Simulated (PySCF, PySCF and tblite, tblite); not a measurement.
**C₅H₈OS: a path driven as ring inversion, and NMR exchange**

Aim: the barrier and rate of ring inversion in C₅H₈OS (`O=C1CCSCC1`), and what it does to NMR lines.

Computed with tblite 0.8.0 (tight binding) and PySCF 2.14.0 (DFT, with response routines of our own); each step states its level. Atoms count from 0 throughout.

## 1. The molecule as given

15 atoms, charge 0, multiplicity 1; geometry from: force field or distance geometry start.

Bonds of the start (Å): C1–C2 1.52, C1–C6 1.51, C2–C3 1.50, C2–H7 1.10, C2–H8 1.10, C3–H10 1.10, C3–H9 1.09, C3–S4 1.82, C5–C6 1.52, C5–H11 1.10, C5–H12 1.09, C6–H13 1.09, C6–H14 1.09, O0–C1 1.23, S4–C5 1.82.

## 2. GFN2-xTB relaxation, start minimum

What the job is given:

```
{"job": {"xc": "GFN2-xTB", "basis": "xTB", "kind": "relax"}, "charge": 0, "multiplicity": 1}
O     -0.189400     2.253500     0.746000
C     -0.139300     1.206200     0.106000
C      1.182400     0.695000    -0.444400
C      1.483500    -0.684000     0.064100
S      0.186600    -1.882200    -0.387300
C     -1.238500    -1.022400     0.348300
C     -1.370400     0.392600    -0.191000
H      1.975600     1.393100    -0.141500
H      1.122800     0.720700    -1.540700
H      2.431200    -1.042600    -0.336000
H      1.573200    -0.693000     1.162400
H     -1.106700    -1.019800     1.440100
H     -2.142400    -1.595600     0.137800
H     -2.227000     0.877300     0.281600
H     -1.546200     0.409300    -1.267400
```

On the command line:

```
$ OMP_NUM_THREADS=1 python ens_run.py task.json out
```

This one command runs the whole study; its stages follow in the order run.

The log of the run:

```text
step      E/eV     max force
  0    -601.00920    1.951
  1    -601.02263    2.324
  2    -601.05463    0.292
  3    -601.05916    0.243
  4    -601.07439    0.186
  5    -601.07646    0.168
  6    -601.07909    0.096
  7    -601.07974    0.055
  8    -601.08035    0.056
  9    -601.08079    0.064
 10    -601.08143    0.079
 11    -601.08203    0.070
 12    -601.08258    0.054
 13    -601.08303    0.051
 14    -601.08345    0.053
 15    -601.08379    0.052
 16    -601.08398    0.032
 17    -601.08406    0.028
 18    -601.08411    0.022
 19    -601.08418    0.023
 20    -601.08426    0.024
 21    -601.08435    0.026
 22    -601.08443    0.028
 23    -601.08451    0.024
 24    -601.08458    0.024
 25    -601.08465    0.018
 26    -601.08471    0.018
 27    -601.08475    0.014
 28    -601.08478    0.013
 29    -601.08480    0.009
 30    -601.08481    0.010
 31    -601.08482    0.011
 32    -601.08484    0.009
 33    -601.08485    0.010
 34    -601.08486    0.008
 35    -601.08487    0.009
 36    -601.08488    0.008
 37    -601.08489    0.008
 38    -601.08490    0.013
 39    -601.08492    0.017
 40    -601.08494    0.018
 41    -601.08496    0.015
 42    -601.08498    0.012
 43    -601.08501    0.011
 44    -601.08503    0.015
 45    -601.08505    0.014
 46    -601.08506    0.008
 47    -601.08507    0.006
 48    -601.08507    0.005
 49    -601.08508    0.004
 50    -601.08508    0.002
```

Gain 0.076 eV; displacement 0.05 Å root mean square.

## 3. Relaxed scan, ring torsion 0 driven

What the job is given:

```
{"job": {"xc": "GFN2-xTB", "basis": "xTB", "coordinate": [["t", [6, 1, 2, 3], 1.0]], "kind": "drive"}, "charge": 0, "multiplicity": 1}
O     -0.183713     2.227992     0.821647
C     -0.135898     1.242205     0.132485
C      1.157217     0.713534    -0.450867
C      1.462262    -0.685139     0.081123
S      0.181658    -1.871590    -0.422314
C     -1.214603    -1.006936     0.354638
C     -1.358546     0.411128    -0.193653
H      1.970469     1.392058    -0.184125
H      1.069834     0.672183    -1.538618
H      2.400176    -1.058438    -0.327408
H      1.519972    -0.686330     1.170613
H     -1.051784    -0.995286     1.433340
H     -2.101010    -1.599330     0.132723
H     -2.238153     0.886195     0.246207
H     -1.482296     0.365741    -1.277705
```

The log of the run:

```text
point  coordinate     E/eV
  0    -47.600     -601.06750
  1    -34.300     -601.02716
  2    -20.800     -600.97657
  3     -7.200     -600.92642
  4      6.500     -600.88792
  5     20.100     -600.86688
  6     33.800     -600.86343
  7     47.200     -601.00313
  8     60.600     -600.98070
```

The highest point is number 6, 4.7 kcal/mol above the first.

## 4. Relaxed scan, ring torsion 4 driven

What the job is given:

```
{"job": {"xc": "GFN2-xTB", "basis": "xTB", "coordinate": [["t", [4, 5, 6, 1], 1.0]], "kind": "drive"}, "charge": 0, "multiplicity": 1}
O     -0.231069     2.445063    -0.476998
C     -0.120079     1.268411    -0.249500
C      1.194274     0.637036     0.155720
C      1.360605    -0.770373    -0.387495
S      0.182171    -1.945753     0.371557
C     -1.213617    -0.805477     0.684245
C     -1.284545     0.306606    -0.346199
H      1.231171     0.619362     1.249514
H      2.010859     1.276407    -0.188009
H      1.216306    -0.792678    -1.468722
H      2.349921    -1.163850    -0.157862
H     -1.104265    -0.400544     1.691425
H     -2.107664    -1.426796     0.651189
H     -2.214020     0.869961    -0.234509
H     -1.280241    -0.121096    -1.353736
```

The log of the run:

```text
point  coordinate     E/eV
  0    -55.100     -600.98314
  1    -42.200     -600.92120
  2    -28.700     -600.93081
  3    -15.700     -600.89997
  4     -2.500     -600.87401
  5     10.700     -600.86333
  6     24.100     -600.87550
  7     37.600     -600.98463
  8     50.500     -601.05307
  9     63.000     -601.08289
```

The highest point is number 5, 2.8 kcal/mol above the first.

## 5. Nudged elastic band, leg 1

What the job is given:

```
{"job": {"xc": "GFN2-xTB", "basis": "xTB", "kind": "neb"}, "charge": 0, "multiplicity": 1}
O     -0.183713     2.227992     0.821647
C     -0.135898     1.242205     0.132485
C      1.157217     0.713534    -0.450867
C      1.462262    -0.685139     0.081123
S      0.181658    -1.871590    -0.422314
C     -1.214603    -1.006936     0.354638
C     -1.358546     0.411128    -0.193653
H      1.970469     1.392058    -0.184125
H      1.069834     0.672183    -1.538618
H      2.400176    -1.058438    -0.327408
H      1.519972    -0.686330     1.170613
H     -1.051784    -0.995286     1.433340
H     -2.101010    -1.599330     0.132723
H     -2.238153     0.886195     0.246207
H     -1.482296     0.365741    -1.277705
```

The log of the run:

```text
image   E - E0 / eV
  0       0.0000
  1       0.0718
  2       0.1900
  3       0.2208
  4       0.1725
  5       0.1130
  6       0.0727
```

The highest point is number 3, 5.1 kcal/mol above the first.

## 6. Saddle search, leg 1

What the job is given:

```
{"job": {"xc": "GFN2-xTB", "basis": "xTB", "kind": "saddle"}, "charge": 0, "multiplicity": 1}
O     -0.335892     2.266274    -1.043138
C     -0.200322     1.218924    -0.461988
C      1.189092     0.727054    -0.096194
C      1.449141    -0.781968    -0.075069
S      0.063730    -1.767571    -0.719329
C     -1.151969    -1.010305     0.399963
C     -1.414768     0.421439    -0.031403
H      1.385255     1.141240     0.898367
H      1.877354     1.220428    -0.785151
H      2.309392    -1.040004    -0.689782
H      1.632430    -1.137002     0.940379
H     -0.744572    -1.069336     1.410469
H     -2.059402    -1.609189     0.348032
H     -1.891901     0.978504     0.781412
H     -2.107569     0.441511    -0.876567
```

The log of the run:

```text
step      E/eV     max force
  0    -600.86424   0.0351
  1    -600.86317   0.1690
  2    -600.86394   0.0224
  3    -600.86359   0.0796
  4    -600.86381   0.0224
  5    -600.86367   0.0186
  6    -600.86359   0.0366
  7    -600.86360   0.0226
  8    -600.86361   0.0024
lowest wavenumbers (cm-1): -103.2 55.8 239.7 320.5 374.6 456.4
```

Point group C1; 1 imaginary mode, 103i cm⁻¹, carried by C2, H8, H7, O0. Steps downhill from it reached both ends.

## 7. Nudged elastic band, leg 2

What the job is given:

```
{"job": {"xc": "GFN2-xTB", "basis": "xTB", "kind": "neb"}, "charge": 0, "multiplicity": 1}
O     -0.226682     2.446896    -0.475818
C     -0.118011     1.269882    -0.249029
C      1.195424     0.635403     0.154097
C      1.358866    -0.771745    -0.390773
S      0.178929    -1.945553     0.368497
C     -1.214558    -0.803160     0.684037
C     -1.284363     0.310363    -0.344983
H      1.233190     0.615709     1.247831
H      2.012915     1.273853    -0.189212
H      1.213953    -0.793105    -1.471918
H      2.347846    -1.166713    -0.161973
H     -1.104042    -0.399904     1.691783
H     -2.109894    -1.422630     0.650720
H     -2.212819     0.875142    -0.232060
H     -1.281650    -0.116155    -1.353044
```

The log of the run:

```text
image   E - E0 / eV
  0       0.0000
  1       0.0389
  2       0.0340
  3       0.0940
  4       0.1473
  5       0.0571
  6      -0.0727
```

The highest point is number 4, 3.4 kcal/mol above the first.

## 8. Saddle search, leg 2

What the job is given:

```
{"job": {"xc": "GFN2-xTB", "basis": "xTB", "kind": "saddle"}, "charge": 0, "multiplicity": 1}
O     -0.132850     2.516933     0.043004
C     -0.043152     1.318700    -0.050223
C      1.317020     0.659628    -0.152669
C      1.327968    -0.854850    -0.072013
S      0.254857    -1.384961     1.295571
C     -1.281389    -0.954383     0.423617
C     -1.301825     0.472342    -0.132601
H      1.922009     1.077861     0.656533
H      1.769249     0.996699    -1.090931
H      0.953772    -1.322638    -0.983696
H      2.328905    -1.228979     0.135017
H     -2.079849    -1.099777     1.148485
H     -1.399651    -1.691159    -0.372998
H     -2.087889     1.054891     0.352425
H     -1.547175     0.439692    -1.199520
```

The log of the run:

```text
step      E/eV     max force
  0    -600.86503   0.0114
  1    -600.86335   0.0703
  2    -600.86404   0.0191
  3    -600.86358   0.0290
  4    -600.86361   0.0171
  5    -600.86361   0.0050
  6    -600.86361   0.0000
lowest wavenumbers (cm-1): -102.7 55.4 239.5 320.5 374.6 456.5
```

Point group C1; 1 imaginary mode, 103i cm⁻¹, carried by C6, H13, H14, O0. Steps downhill from it reached both ends.

## 9. Shieldings, start: PBE0/pcSseg-1

What the job is given:

```
{"job": {"kind": "nmr", "xc": "PBE0", "basis": "pcSseg-1", "pop": false}, "charge": 0, "multiplicity": 1}
O     -0.183713     2.227992     0.821647
C     -0.135898     1.242205     0.132485
C      1.157217     0.713534    -0.450867
C      1.462262    -0.685139     0.081123
S      0.181658    -1.871590    -0.422314
C     -1.214603    -1.006936     0.354638
C     -1.358546     0.411128    -0.193653
H      1.970469     1.392058    -0.184125
H      1.069834     0.672183    -1.538618
H      2.400176    -1.058438    -0.327408
H      1.519972    -0.686330     1.170613
H     -1.051784    -0.995286     1.433340
H     -2.101010    -1.599330     0.132723
H     -2.238153     0.886195     0.246207
H     -1.482296     0.365741    -1.277705
```

The log of the run:

```text
coarse grid: 13104 points
cycle   1  E = -668.0875287654  dE =  1.002e+00  |g| = 7.624e-01  |ddm| = 3.533e+00
cycle   2  E = -667.7476002126  dE =  3.399e-01  |g| = 1.541e+00  |ddm| = 2.282e+00
cycle   3  E = -668.2013031913  dE = -4.537e-01  |g| = 1.411e-01  |ddm| = 1.738e+00
cycle   4  E = -668.2055268620  dE = -4.224e-03  |g| = 5.785e-02  |ddm| = 1.623e-01
cycle   5  E = -668.2062757871  dE = -7.489e-04  |g| = 1.304e-02  |ddm| = 6.011e-02
cycle   6  E = -668.2063144897  dE = -3.870e-05  |g| = 4.418e-03  |ddm| = 1.942e-02
cycle   7  E = -668.2063184478  dE = -3.958e-06  |g| = 1.073e-03  |ddm| = 4.385e-03
final grid: 121976 points
cycle   8  E = -668.2621786132  dE = -2.219e-05  |g| = 1.347e-02  |ddm| = 2.989e-02
cycle   9  E = -668.2620821572  dE =  9.646e-05  |g| = 2.594e-02  |ddm| = 2.893e-02
cycle  10  E = -668.2622150398  dE = -1.329e-04  |g| = 2.353e-03  |ddm| = 2.037e-02
cycle  11  E = -668.2622161387  dE = -1.099e-06  |g| = 3.161e-04  |ddm| = 2.063e-03
cycle  12  E = -668.2622161636  dE = -2.495e-08  |g| = 8.509e-05  |ddm| = 4.850e-04
cycle  13  E = -668.2622161652  dE = -1.562e-09  |g| = 2.798e-05  |ddm| = 9.426e-05
cycle  14  E = -668.2622161654  dE = -1.946e-10  |g| = 4.432e-06  |ddm| = 3.271e-05
converged SCF energy = -668.2622161654

GIAO shielding tensors (ppm)
atom      isotropic    diamagn.    paramagn.     s11        s22        s33       span
  0 O     -349.821     397.850    -747.670   -936.371   -417.334    304.243   1240.614
  1 C      -25.421     247.802    -273.223   -111.545    -73.395    108.677    220.222
  2 C      138.007     251.046    -113.039    129.902    133.278    150.843     20.941
  3 C      147.268     249.272    -102.004    128.647    146.794    166.364     37.717
  4 S      495.741    1055.025    -559.284    368.692    503.325    615.206    246.515
  5 C      147.278     249.271    -101.994    128.657    146.802    166.374     37.716
  6 C      138.008     251.048    -113.041    129.917    133.264    150.841     20.924
  7 H       29.201      29.920      -0.719     25.390     27.230     34.985      9.595
  8 H       29.130      29.886      -0.756     26.310     27.890     33.190      6.880
  9 H       28.839      29.197      -0.359     23.181     26.930     36.405     13.225
 10 H       28.797      30.060      -1.263     23.427     27.966     34.999     11.571
 11 H       28.798      30.061      -1.263     23.428     27.967     34.999     11.571
 12 H       28.839      29.196      -0.357     23.180     26.930     36.406     13.226
 13 H       29.202      29.918      -0.716     25.389     27.231     34.985      9.596
 14 H       29.131      29.885      -0.754     26.310     27.892     33.190      6.880
```

Run time: 17 s. Hardware: 1 thread of Arm Neoverse V2, shared host; peak memory 0.76 GiB.

In short: HOMO -6.75 eV, LUMO -0.67 eV; dipole 1.34 D.

(Part 1 of 2 ends here.)
